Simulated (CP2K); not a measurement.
**GFN2-xTB run of CH2Cl2OSi (SMILES O=C[SiH](Cl)Cl)**

What is the energy change on altering one bond length of CH2Cl2OSi at GFN2-xTB? 

Program for the calculation: CP2K 2026.2.

2 further runs of the same task are left out: 1 that didn't finish, 1 set aside as unsound or not needed.

### Step 1. Starting point

CH2Cl2OSi: 7 atoms, total charge 0, spin state singlet. SMILES: `O=C[SiH](Cl)Cl`. Geometry: relaxed at GFN2-xTB. This is one conformer, not always the lowest.

Bond lengths: O1–C2 1.202 Å, C2–Si3 1.941 Å, Si3–Cl4 2.003 Å, Si3–Cl5 2.003 Å, C2–H6 1.110 Å, Si3–H7 1.455 Å. Angles: O1–C2–Si3 122.7°, C2–Si3–Cl4 108.0°, C2–Si3–Cl5 108.0°, Cl4–Si3–Cl5 111.0°, O1–C2–H6 119.4°, Si3–C2–H6 117.9°, C2–Si3–H7 108.4°, Cl4–Si3–H7 110.7°, Cl5–Si3–H7 110.6°.

### Step 2. Energy and gradient at GFN2-xTB

The input, molecule.xyz:

```xyz
7

O     -1.731880     0.465100     1.008100
C     -0.546750     0.265670     1.019630
Si     0.457890    -0.175050    -0.581110
Cl    -0.282150    -1.881770    -1.324790
Cl     0.238580     1.330010    -1.884460
H      0.007200     0.332870     1.978660
H      1.857100    -0.336810    -0.216030
```

The input, job.inp:

```
&FORCE_EVAL
  METHOD QS
  &DFT
    &QS
      METHOD XTB
      EPS_DEFAULT 1.0E-10
      &XTB
        GFN_TYPE TBLITE
        &TBLITE
          METHOD GFN2
        &END
        CHECK_ATOMIC_CHARGES F
      &END
    &END
    &POISSON
      PERIODIC NONE
      POISSON_SOLVER ANALYTIC
    &END
    &SCF
      SCF_GUESS ATOMIC
      EPS_SCF 1.0E-06
      MAX_SCF 150
      ADDED_MOS 2
      &DIAGONALIZATION
        ALGORITHM STANDARD
      &END
      &MIXING
        METHOD DIRECT_P_MIXING
        ALPHA 0.4
      &END
      &SMEAR ON
        METHOD FERMI_DIRAC
        ELECTRONIC_TEMPERATURE [K] 300
      &END
    &END
    &PRINT
      &MOMENTS
        PERIODIC F
        REFERENCE COM
        MAX_MOMENT 1
      &END
      &MO ON
        ENERGIES T
        OCCUPATION_NUMBERS T
        NDIGITS 6
        &EACH
          QS_SCF 0
        &END
        ADD_LAST NUMERIC
      &END
      &HIRSHFELD OFF
      &END
    &END
  &END
  &SUBSYS
    &CELL
      ABC 11.6 11.2 11.9
      PERIODIC NONE
    &END
    &TOPOLOGY
      COORD_FILE_NAME molecule.xyz
      COORD_FILE_FORMAT XYZ
      &CENTER_COORDINATES
      &END
    &END
  &END
  &PRINT
    &FORCES ON
    &END
  &END
&END
&GLOBAL
  PROJECT job
  RUN_TYPE ENERGY_FORCE
  PRINT_LEVEL MEDIUM
&END
```

Started as:

```
$ OMP_NUM_THREADS=1 cp2k.psmp job.inp > job.out
```

Standard output, cut to the lines that bear on the results:

```text
CP2K| version string:                                       CP2K version 2026.2
[...]
 GLOBAL| Method name                                                        CP2K
[...]
 GLOBAL| Run type                                                   ENERGY_FORCE
[...]
                             - Atoms:                                          7
[...]
                             - Spherical basis functions:                     37
[...]
 Number of electrons:                                                         30
[...]
  *** SCF run converged in    23 steps ***
[...]
  Fermi energy:                                                -0.33807252658885
[...]
 TB_DIPOLE| Moment [Debye]          3.05803316      -0.44008159       0.38491433
 TB_DIPOLE| Derivative [a.u.]       0.00000000       0.00000000       0.00000000
[...]
 ENERGY| Total FORCE_EVAL ( QS ) energy [hartree]            -18.095397089809612
 FORCES| Atomic forces [hartree/bohr]
 FORCES|   Atom     x               y               z               |f|
 FORCES|      1 -7.76229366E-05  3.18359414E-05  6.39631378E-05   1.05499433E-04
 FORCES|      2  1.45879299E-04 -9.23539600E-05 -3.31432077E-04   3.73707433E-04
 FORCES|      3  4.06092784E-05  5.48738088E-05  3.21509538E-04   3.28677093E-04
 FORCES|      4 -7.50654913E-05 -2.24027534E-04  1.87304158E-06   2.36276686E-04
 FORCES|      5 -5.28512111E-05  2.73484809E-04 -1.37279770E-04   3.10536514E-04
 FORCES|      6  3.81622668E-05 -9.76605457E-06  5.35353263E-06   3.97541789E-05
 FORCES|      7 -1.91112051E-05 -3.40470104E-05  7.60125964E-05   8.54537997E-05
 FORCES| Sum     2.60669307E-16 -9.49219002E-17 -1.32272665E-17
 FORCES| Total atomic force                                       2.77729393E-16
[...]
```

It took 1.3 s on 1 thread of Intel Xeon Platinum 8375C at 2.90GHz (Ice Lake), shared host; peak memory 0.19 GiB.

### Step 3. The distorted shape at the same level

The input, molecule.xyz:

```xyz
7

O     -1.631398     0.421020     0.847998
C     -0.446268     0.221590     0.859528
Si     0.457890    -0.175050    -0.581110
Cl    -0.282150    -1.881770    -1.324790
Cl     0.238580     1.330010    -1.884460
H      0.107682     0.288790     1.818558
H      1.857100    -0.336810    -0.216030
```

The input, job.inp:

```
&FORCE_EVAL
    METHOD Quickstep
    &DFT
        &QS
            METHOD XTB
            EPS_DEFAULT 1.0E-10
            &XTB
                GFN_TYPE TBLITE
                &TBLITE
                    METHOD GFN2
                &END TBLITE
                CHECK_ATOMIC_CHARGES F
            &END XTB
        &END QS
        &POISSON
            PERIODIC NONE
            POISSON_SOLVER ANALYTIC
        &END POISSON
        &SCF
            SCF_GUESS ATOMIC
            EPS_SCF 1.0E-06
            MAX_SCF 150
            ADDED_MOS 2
            &DIAGONALIZATION
                ALGORITHM STANDARD
            &END DIAGONALIZATION
            &MIXING
                METHOD DIRECT_P_MIXING
                ALPHA 0.4
            &END MIXING
            &SMEAR ON
                METHOD FERMI_DIRAC
                ELECTRONIC_TEMPERATURE [K] 300
            &END SMEAR
        &END SCF
        &PRINT
            &MOMENTS
                PERIODIC F
                REFERENCE COM
                MAX_MOMENT 1
            &END MOMENTS
            &MO ON
                ENERGIES T
                OCCUPATION_NUMBERS T
                NDIGITS 6
                &EACH
                    QS_SCF 0
                &END EACH
                ADD_LAST NUMERIC
            &END MO
            &HIRSHFELD OFF
            &END HIRSHFELD
        &END PRINT
    &END DFT
    &SUBSYS
        &CELL
            ABC 11.5 11.2 11.7
            PERIODIC NONE
        &END CELL
        &TOPOLOGY
            COORD_FILE_NAME molecule.xyz
            COORD_FILE_FORMAT XYZ
            &CENTER_COORDINATES
            &END CENTER_COORDINATES
        &END TOPOLOGY
    &END SUBSYS
    &PRINT
        &FORCES ON
        &END FORCES
    &END PRINT
&END FORCE_EVAL

&GLOBAL
    PROJECT_NAME job
    RUN_TYPE ENERGY_FORCE
    PRINT_LEVEL MEDIUM
&END GLOBAL
```

Started as:

```
$ OMP_NUM_THREADS=1 cp2k.psmp -i job.inp -o job.out
```

Standard output, cut to the lines that bear on the results:

```text
CP2K| version string:                                       CP2K version 2026.2
[...]
 GLOBAL| Method name                                                        CP2K
[...]
 GLOBAL| Run type                                                   ENERGY_FORCE
[...]
                             - Atoms:                                          7
[...]
                             - Spherical basis functions:                     37
[...]
 Number of electrons:                                                         30
[...]
  *** SCF run converged in    23 steps ***
[...]
  Fermi energy:                                                -0.35022072717135
[...]
 TB_DIPOLE| Moment [Debye]          3.01396606      -0.46785028       0.18857899
 TB_DIPOLE| Derivative [a.u.]       0.00000000       0.00000000       0.00000000
[...]
 ENERGY| Total FORCE_EVAL ( QS ) energy [hartree]            -18.079565440693038
 FORCES| Atomic forces [hartree/bohr]
 FORCES|   Atom     x               y               z               |f|
 FORCES|      1 -1.41450928E-02  3.23944736E-03  4.92324341E-03   1.53237070E-02
 FORCES|      2 -3.94135347E-02  1.98055130E-02  7.77634611E-02   8.94026898E-02
 FORCES|      3  5.28570731E-02 -2.31961247E-02 -8.44455019E-02   1.02288676E-01
 FORCES|      4  1.48355000E-04 -1.37516047E-03 -1.07932959E-03   1.75443093E-03
 FORCES|      5  4.57438060E-04  8.59247754E-04 -1.52598669E-03   1.81002532E-03
 FORCES|      6 -2.58630918E-03  1.34320682E-03  5.47172686E-03   6.19943501E-03
 FORCES|      7  2.68207055E-03 -6.76129784E-04 -1.10761323E-03   2.97950683E-03
 FORCES| Sum     1.09721260E-16 -6.59194921E-17 -1.62630326E-17
 FORCES| Total atomic force                                       1.29029534E-16
[...]
```

It took 1.3 s on 1 thread of Intel Xeon Platinum 8375C at 2.90GHz (Ice Lake), shared host; peak memory 0.18 GiB.

### Step 4. Outcome

At GFN2-xTB:

| quantity | value |
| --- | --- |
| first shape: total energy | -18.09540 Eh |
| first shape: dipole moment (from atomic charges alone) | 3.11 D |
| first shape: HOMO energy | -10.84 eV |
| first shape: LUMO energy | -8.30 eV |
| first shape: HOMO–LUMO gap | 2.53 eV |
| first shape: largest force on an atom | 0.019 eV/Å |
| distorted shape: total energy | -18.07957 Eh |
| distorted shape: dipole moment (from atomic charges alone) | 3.06 D |
| distorted shape: HOMO energy | -11.02 eV |
| distorted shape: LUMO energy | -8.63 eV |
| distorted shape: HOMO–LUMO gap | 2.38 eV |
| distorted shape: largest force on an atom | 5.260 eV/Å |
| energy change with the C2–Si3 bond shortened from 1.941 to 1.747 Å | 0.431 eV |

**Reading.** With the C2–Si3 bond shortened from 1.941 to 1.747 Å the energy rises by 0.43 eV (9.9 kcal/mol). The dipole (first shape) comes from point charges on the atoms alone, without atomic dipoles, so it is partial. The dipole (distorted shape) comes from point charges on the atoms alone, without atomic dipoles, so it is partial.
